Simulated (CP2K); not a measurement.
# SiAsNH6 (SMILES N[AsH][SiH3]) at PM3

Aim: the vertical ionisation energy of SiAsNH6 at PM3, from 2 runs. 

The results are computed with CP2K 2026.2.

4 further runs of the same task are left out: 1 that didn't finish, 3 set aside as unsound or not needed. Runs told in other sessions of the task aren't counted.

### Step 1. The system as given

SiAsNH6: 9 atoms, total charge 0, spin state singlet. As SMILES, `N[AsH][SiH3]`. Geometry: relaxed at PBE0-D4/def2-TZVP. This is one conformer, not always the lowest.

Bond lengths: N1–As2 1.864 Å, As2–Si3 2.365 Å, N1–H4 1.011 Å, N1–H5 1.011 Å, As2–H6 1.537 Å, Si3–H7 1.488 Å, Si3–H8 1.485 Å, Si3–H9 1.489 Å. Some angles: N1–As2–Si3 95.0°, N1–As2–H6 101.5°, Si3–As2–H6 91.9°, As2–N1–H4 110.5°, As2–N1–H5 114.1°, As2–Si3–H7 108.9°, As2–Si3–H8 109.3°, As2–Si3–H9 111.1°, H4–N1–H5 108.7°, H7–Si3–H8 109.3°.

### Step 2. The energy at PM3

Input file molecule.inp:

```
&GLOBAL
 PROJECT_NAME molecule
 RUN_TYPE ENERGY
 PRINT_LEVEL MEDIUM
&END

&FORCE_EVAL
 METHOD Quickstep
 &DFT
  &QS
   METHOD PM3
   EPS_DEFAULT 1.0E-10
   &SE
    &COULOMB
     CUTOFF [angstrom] 50
     RC_RANGE [angstrom] 0
    &END
    &EXCHANGE
     CUTOFF [angstrom] 50
     RC_RANGE [angstrom] 0
    &END
   &END
  &END
  &POISSON
   PERIODIC NONE
   POISSON_SOLVER ANALYTIC
  &END
  &SCF
   SCF_GUESS ATOMIC
   EPS_SCF 1.0E-06
   MAX_SCF 80
   ADDED_MOS 8
   &DIAGONALIZATION
    ALGORITHM STANDARD
   &END
   &MIXING
    METHOD DIRECT_P_MIXING
    ALPHA 0.4
   &END
  &END
  ! extra output
  &PRINT
   &MOMENTS
    PERIODIC F
    REFERENCE COM
    MAX_MOMENT 1
   &END
   &MO ON
    ENERGIES T
    OCCUPATION_NUMBERS T
    NDIGITS 6
    &EACH
     QS_SCF 0
    &END
    ADD_LAST NUMERIC
   &END
   &HIRSHFELD OFF
   &END
  &END
 &END
 &SUBSYS
  ! vacuum box
  &CELL
   ABC 15.4 16 15.8
   PERIODIC NONE
  &END
  &COORD
   N     -1.101100     0.719000    -1.145600
   As     0.735100     0.438100    -0.988900
   Si     0.557300    -1.064700     0.828600
   H     -1.303700     1.291400    -1.954300
   H     -1.525300     1.144300    -0.332300
   H      1.144100     1.592600    -0.059800
   H      1.889500    -1.194000     1.477900
   H      0.123900    -2.393300     0.326700
   H     -0.431200    -0.579700     1.830600
  &END
  &TOPOLOGY
   &CENTER_COORDINATES
   &END
  &END
 &END
&END
```

Launch:

```console
$ OMP_NUM_THREADS=1 cp2k.psmp -i molecule.inp > molecule.out 2>&1
```

Standard output, shortened:

```text
CP2K| version string:                                       CP2K version 2026.2
[...]
 GLOBAL| Method name                                                        CP2K
[...]
 GLOBAL| Run type                                                         ENERGY
[...]
                             - Atoms:                                          9
[...]
                             - Spherical basis functions:                     18
[...]
 Number of electrons:                                                         20
[...]
     1 P_Mix/Diag. 0.40E+00    0.0     0.80638263       -12.5533675365 -1.26E+01
[...]
    18 DIIS/Diag.  0.17E-06    0.0     0.00000025       -16.6264326993 -2.94E-12
  *** SCF run converged in    18 steps ***
  Core-core repulsion energy [eV]:                            849.35635986608861
  Core Hamiltonian energy [eV]:                              -659.41919283282323
  Two-electron integral energy [eV]:                        -1284.73081875744720
  Electronic energy [eV]:                                   -1301.78460221154683
  Total energy [eV]:                                         -452.42824234545822
  Atomic reference energy [eV]:                               452.76627054546310
  Heat of formation [kcal/mol]:                                 7.79511609235016
[...]
 SE_DIPOLE| Moment [Debye]         -0.08717374      -1.09251845      -0.82366348
 SE_DIPOLE| Derivative [a.u.]       0.00000000       0.00000000       0.00000000
 ENERGY| Total FORCE_EVAL ( QS ) energy [hartree]            -16.626432699285537
[...]
```

Run time: 1.3 s. Hardware: 1 thread of AMD EPYC 7R13 (Zen 3), shared host; peak memory 0.23 GiB.

### Step 3. The doublet cation

Input file gas.inp:

```
&GLOBAL
    PROJECT gas
    RUN_TYPE ENERGY
    PRINT_LEVEL MEDIUM
&END GLOBAL

&FORCE_EVAL
    METHOD QS
    &DFT
        CHARGE 1
        MULTIPLICITY 2
        UKS T
        ! Quickstep
        &QS
            METHOD PM3
            EPS_DEFAULT 1.0E-10
            &SE
                &COULOMB
                    CUTOFF [angstrom] 50
                    RC_RANGE [angstrom] 0
                &END COULOMB
                &EXCHANGE
                    CUTOFF [angstrom] 50
                    RC_RANGE [angstrom] 0
                &END EXCHANGE
            &END SE
        &END QS
        ! no periodic images
        &POISSON
            PERIODIC NONE
            POISSON_SOLVER ANALYTIC
        &END POISSON
        &SCF
            SCF_GUESS ATOMIC
            EPS_SCF 1.0E-06
            MAX_SCF 80
            ADDED_MOS 8
            &DIAGONALIZATION
                ALGORITHM STANDARD
            &END DIAGONALIZATION
            &MIXING
                METHOD DIRECT_P_MIXING
                ALPHA 0.4
            &END MIXING
        &END SCF
        &PRINT
            &MOMENTS
                PERIODIC F
                REFERENCE COM
                MAX_MOMENT 1
            &END MOMENTS
            &MO ON
                ENERGIES T
                OCCUPATION_NUMBERS T
                NDIGITS 6
                &EACH
                    QS_SCF 0
                &END EACH
                ADD_LAST NUMERIC
            &END MO
            &HIRSHFELD OFF
            &END HIRSHFELD
        &END PRINT
    &END DFT
    &SUBSYS
        ! box in angstrom
        &CELL
            ABC 15.4 16 15.8
            PERIODIC NONE
        &END CELL
        &COORD
            N     -1.101100     0.719000    -1.145600
            As     0.735100     0.438100    -0.988900
            Si     0.557300    -1.064700     0.828600
            H     -1.303700     1.291400    -1.954300
            H     -1.525300     1.144300    -0.332300
            H      1.144100     1.592600    -0.059800
            H      1.889500    -1.194000     1.477900
            H      0.123900    -2.393300     0.326700
            H     -0.431200    -0.579700     1.830600
        &END COORD
        &TOPOLOGY
            &CENTER_COORDINATES
            &END CENTER_COORDINATES
        &END TOPOLOGY
    &END SUBSYS
&END FORCE_EVAL
```

Launch:

```console
$ OMP_NUM_THREADS=1 cp2k.psmp -i gas.inp -o gas.out
```

Standard output, shortened:

```text
CP2K| version string:                                       CP2K version 2026.2
[...]
 GLOBAL| Method name                                                        CP2K
[...]
 GLOBAL| Run type                                                         ENERGY
[...]
                             - Atoms:                                          9
[...]
                             - Spherical basis functions:                     18
[...]
 Number of electrons:                                                         10
[...]
     1 P_Mix/Diag. 0.40E+00    0.0     0.39497168       -12.1992322645 -1.22E+01
[...]
    35 DIIS/Diag.  0.27E-06    0.0     0.00000091       -16.3073218581 -4.53E-12
  *** SCF run converged in    35 steps ***
  Core-core repulsion energy [eV]:                            849.35635986608861
  Core Hamiltonian energy [eV]:                              -625.70027184145511
  Two-electron integral energy [eV]:                        -1334.80176555372623
  Electronic energy [eV]:                                   -1293.10115461831811
  Total energy [eV]:                                         -443.74479475222961
  Atomic reference energy [eV]:                               452.76627054546310
  Heat of formation [kcal/mol]:                               208.04019052716612
[...]
 SE_DIPOLE| Moment [Debye]          3.65143809      -1.68519388      -0.57482164
 SE_DIPOLE| Derivative [a.u.]       0.00000000       0.00000000       0.00000000
 ENERGY| Total FORCE_EVAL ( QS ) energy [hartree]            -16.307321858065443
[...]
```

Wall time 1.2 s (1 thread of AMD EPYC 7R13 (Zen 3), shared host); peak memory 0.23 GiB.

### Step 4. Summary of results

Level: PM3.

```
                                          quantity           value
                     singlet SiAsNH6: total energy    -16.62643 Eh
                    singlet SiAsNH6: dipole moment          1.37 D
                      singlet SiAsNH6: HOMO energy        -9.18 eV
                      singlet SiAsNH6: LUMO energy        -1.17 eV
                    singlet SiAsNH6: HOMO–LUMO gap         8.01 eV
                singlet SiAsNH6: heat of formation    7.8 kcal/mol
                      doublet cation: total energy    -16.30732 Eh
doublet cation: HOMO energy (highest over α and β)       -14.76 eV
 doublet cation: LUMO energy (lowest over α and β)        -8.04 eV
                 doublet cation: heat of formation  208.0 kcal/mol
vertical ionisation energy (to the doublet cation)        8.683 eV
```

In words: Removing an electron at fixed nuclei costs 8.68 eV (838 kJ/mol).
